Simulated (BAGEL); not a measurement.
# ROHF/6-31G(d) (density fitting with qzvpp-jkfit, spherical functions) run of C2H3ClNSi (SMILES C[Si](Cl)C#N)

What is the energy change on altering one bond length of C2H3ClNSi at ROHF/6-31G* (density fitting with qzvpp-jkfit, spherical functions)? 

Program for the calculation: BAGEL 1.2.2.

3 further runs of the same task are left out: 2 that didn't finish, 1 set aside as unsound or not needed.

### Step 1. The structure to begin with

C2H3ClNSi: 8 atoms, total charge 0, spin state doublet. SMILES: `C[Si](Cl)C#N`. The coordinates come from a PBE0-D4/def2-TZVP relaxation.

Bond lengths: C1–Si2 1.857 Å, Si2–Cl3 2.045 Å, Si2–C4 1.842 Å, C4–N5 1.154 Å, C1–H6 1.093 Å, C1–H7 1.091 Å, C1–H8 1.092 Å. Angles: C1–Si2–Cl3 112.0°, C1–Si2–C4 109.8°, Cl3–Si2–C4 107.5°, Si2–C4–N5 174.6°, Si2–C1–H6 109.8°, Si2–C1–H7 110.5°, Si2–C1–H8 109.7°, H6–C1–H7 109.0°, H6–C1–H8 108.9°, H7–C1–H8 109.0°.

### Step 2. A single-point energy at ROHF/6-31G(d) (density fitting with qzvpp-jkfit, spherical functions)

The input, calc.json:

```json
{ "bagel": [

{
  "title": "molecule",
  "basis": "6-31gs.json",
  "df_basis": "qzvpp-jkfit",
  "angstrom": "true",
  "geometry": [
    { "atom": "C", "xyz": [      -0.710900,      -0.544800,       0.782600 ] },
    { "atom": "Si", "xyz": [       0.598800,       0.648200,       0.225400 ] },
    { "atom": "Cl", "xyz": [       2.483200,      -0.092800,       0.512800 ] },
    { "atom": "C", "xyz": [       0.405700,       0.989300,      -1.574400 ] },
    { "atom": "N", "xyz": [       0.241700,       1.298400,      -2.674300 ] },
    { "atom": "H", "xyz": [      -0.600600,      -1.491500,       0.246800 ] },
    { "atom": "H", "xyz": [      -0.626000,      -0.731800,       1.854000 ] },
    { "atom": "H", "xyz": [      -1.699700,      -0.132000,       0.571400 ] }
  ]
},

{
  "title": "rohf",
  "nopen": 1
},

{
  "title": "print",
  "file": "orbitals.molden",
  "orbitals": "true"
}

]}
```

The basis set 6-31G* is read from a file made from the Basis Set Exchange's data (not shown).

Started as:

```sh
BAGEL_NUM_THREADS=1 BAGEL calc.json > calc.out
```

The program printed:

```text
* using 1 threads per process

  ===============================================================
  ===============================================================

  *** Geometry ***

  { "atom" : "C", "xyz" : [     -1.343406,     -1.029523,      1.478900 ] },
  { "atom" : "Si", "xyz" : [      1.131568,      1.224920,      0.425944 ] },
  { "atom" : "Cl", "xyz" : [      4.692568,     -0.175367,      0.969052 ] },
  { "atom" : "C", "xyz" : [      0.766662,      1.869506,     -2.975185 ] },
  { "atom" : "N", "xyz" : [      0.456747,      2.453620,     -5.053695 ] },
  { "atom" : "H", "xyz" : [     -1.134970,     -2.818527,      0.466384 ] },
  { "atom" : "H", "xyz" : [     -1.182969,     -1.382902,      3.503552 ] },
  { "atom" : "H", "xyz" : [     -3.211967,     -0.249444,      1.079790 ] },

  Number of auxiliary basis functions:      537

  Since a DF basis is specified, we compute 2- and 3-index integrals:
    o Being stored without compression. Storage requirement is 0.030 GB

  Number of basis functions:       84
  Number of electrons      :       53

    * METHOD: MOLECULE                             0.33

  *** Open-shell HF ***

  === Nuclear Repulsion ===
   238.5325876662

      * DIIS with orbital gradients will be used.

  === ROHF iteration (6-31gs.json) ===
      0       -880.06905147          0.04060628           0.18
      1       -880.17720849          0.03896353           0.18
      2       -880.20550146          0.03610137           0.18
      3       -880.35166801          0.00225456           0.18
      4       -880.35320312          0.00084287           0.18
      5       -880.35359679          0.00024619           0.18
      6       -880.35369057          0.00007979           0.18
      7       -880.35371821          0.00002974           0.17
      8       -880.35372669          0.00000993           0.18
      9       -880.35372922          0.00000470           0.18
     10       -880.35372951          0.00000224           0.18
     11       -880.35372975          0.00000116           0.18
     12       -880.35372972          0.00000059           0.18
     13       -880.35372972          0.00000028           0.18
     14       -880.35372971          0.00000011           0.18
     15       -880.35372971          0.00000005           0.18
     16       -880.35372971          0.00000002           0.18
     17       -880.35372971          0.00000001           0.18
     18       -880.35372971          0.00000000           0.18
    * SCF iteration converged.

    * S^2 (ROHF) is 0.7500

    * Permanent dipole moment:
           (    0.693924,     0.317602,    -1.305144) a.u.

    * METHOD: ROHF                                 3.62

    * METHOD: PRINT                                0.02

  ===============================================================
```

It took 4.2 s on 1 thread of Arm Neoverse V1, shared host.

### Step 3. The distorted shape, same level

The input, input.json:

```json
{ "bagel": [

{
  "title": "molecule",
  "basis": "6-31gs.json",
  "df_basis": "qzvpp-jkfit",
  "angstrom": "true",
  "geometry": [
    { "atom": "C", "xyz": [      -0.562619,      -0.606704,       0.814272 ] },
    { "atom": "Si", "xyz": [       0.747081,       0.586296,       0.257072 ] },
    { "atom": "Cl", "xyz": [       2.631481,      -0.154704,       0.544472 ] },
    { "atom": "C", "xyz": [       0.553981,       0.927396,      -1.542728 ] },
    { "atom": "N", "xyz": [       0.389981,       1.236496,      -2.642628 ] },
    { "atom": "H", "xyz": [      -0.452319,      -1.553404,       0.278472 ] },
    { "atom": "H", "xyz": [      -0.477719,      -0.793704,       1.885672 ] },
    { "atom": "H", "xyz": [      -1.699700,      -0.132000,       0.571400 ] }
  ]
},

{
  "title": "rohf",
  "charge": 0,
  "nopen": 1
},

{
  "title": "print",
  "file": "orbitals.molden",
  "orbitals": "true"
}

]}
```

The basis set 6-31G* is read from a file made from the Basis Set Exchange's data (not shown).

Started as:

```sh
BAGEL_NUM_THREADS=1 BAGEL input.json > input.out
```

The program printed:

```text
* using 1 threads per process

  ===============================================================
  ===============================================================

  *** Geometry ***

  { "atom" : "C", "xyz" : [     -1.063196,     -1.146504,      1.538751 ] },
  { "atom" : "Si", "xyz" : [      1.411778,      1.107939,      0.485796 ] },
  { "atom" : "Cl", "xyz" : [      4.972778,     -0.292348,      1.028903 ] },
  { "atom" : "C", "xyz" : [      1.046872,      1.752524,     -2.915333 ] },
  { "atom" : "N", "xyz" : [      0.736957,      2.336639,     -4.993843 ] },
  { "atom" : "H", "xyz" : [     -0.854759,     -2.935508,      0.526236 ] },
  { "atom" : "H", "xyz" : [     -0.902758,     -1.499883,      3.563404 ] },
  { "atom" : "H", "xyz" : [     -3.211967,     -0.249444,      1.079790 ] },

  Number of auxiliary basis functions:      537

  Since a DF basis is specified, we compute 2- and 3-index integrals:
    o Being stored without compression. Storage requirement is 0.030 GB

  Number of basis functions:       84
  Number of electrons      :       53

    * METHOD: MOLECULE                             0.32

  *** Open-shell HF ***

  === Nuclear Repulsion ===
   237.8759749889

      * DIIS with orbital gradients will be used.

  === ROHF iteration (6-31gs.json) ===
      0       -880.05636009          0.04030552           0.18
      1       -880.16317025          0.03886844           0.18
      2       -880.19145168          0.03603459           0.18
      3       -880.33722832          0.00226223           0.18
      4       -880.33880779          0.00085118           0.17
      5       -880.33921740          0.00025124           0.17
      6       -880.33931527          0.00008185           0.18
      7       -880.33934412          0.00003161           0.17
      8       -880.33935265          0.00001059           0.17
      9       -880.33935527          0.00000511           0.17
     10       -880.33935555          0.00000266           0.17
     11       -880.33935579          0.00000129           0.17
     12       -880.33935575          0.00000065           0.17
     13       -880.33935575          0.00000030           0.17
     14       -880.33935574          0.00000012           0.17
     15       -880.33935574          0.00000005           0.17
     16       -880.33935575          0.00000002           0.17
     17       -880.33935575          0.00000001           0.17
     18       -880.33935575          0.00000001           0.17
    * SCF iteration converged.

    * S^2 (ROHF) is 0.7500

    * Permanent dipole moment:
           (    0.661473,     0.328646,    -1.309796) a.u.

    * METHOD: ROHF                                 3.52

    * METHOD: PRINT                                0.02

  ===============================================================
```

Wall time 4.2 s (1 thread of Arm Neoverse V1, shared host).

### Step 4. Results

Level: ROHF/6-31G* (density fitting with qzvpp-jkfit, spherical functions).

| quantity | value |
| --- | --- |
| first shape: total energy | -880.35373 Eh |
| first shape: dipole moment | 3.84 D |
| first shape: ⟨S²⟩ | 0.750 |
| distorted shape: total energy | -880.33936 Eh |
| distorted shape: dipole moment | 3.82 D |
| distorted shape: ⟨S²⟩ | 0.750 |
| energy change with the C1–H8 bond stretched from 1.092 to 1.256 Å | 0.391 eV |

What this shows: With the C1–H8 bond stretched from 1.092 to 1.256 Å the energy rises by 0.39 eV (9.0 kcal/mol). The first shape isn't relaxed at this level, so the change isn't measured from a minimum.
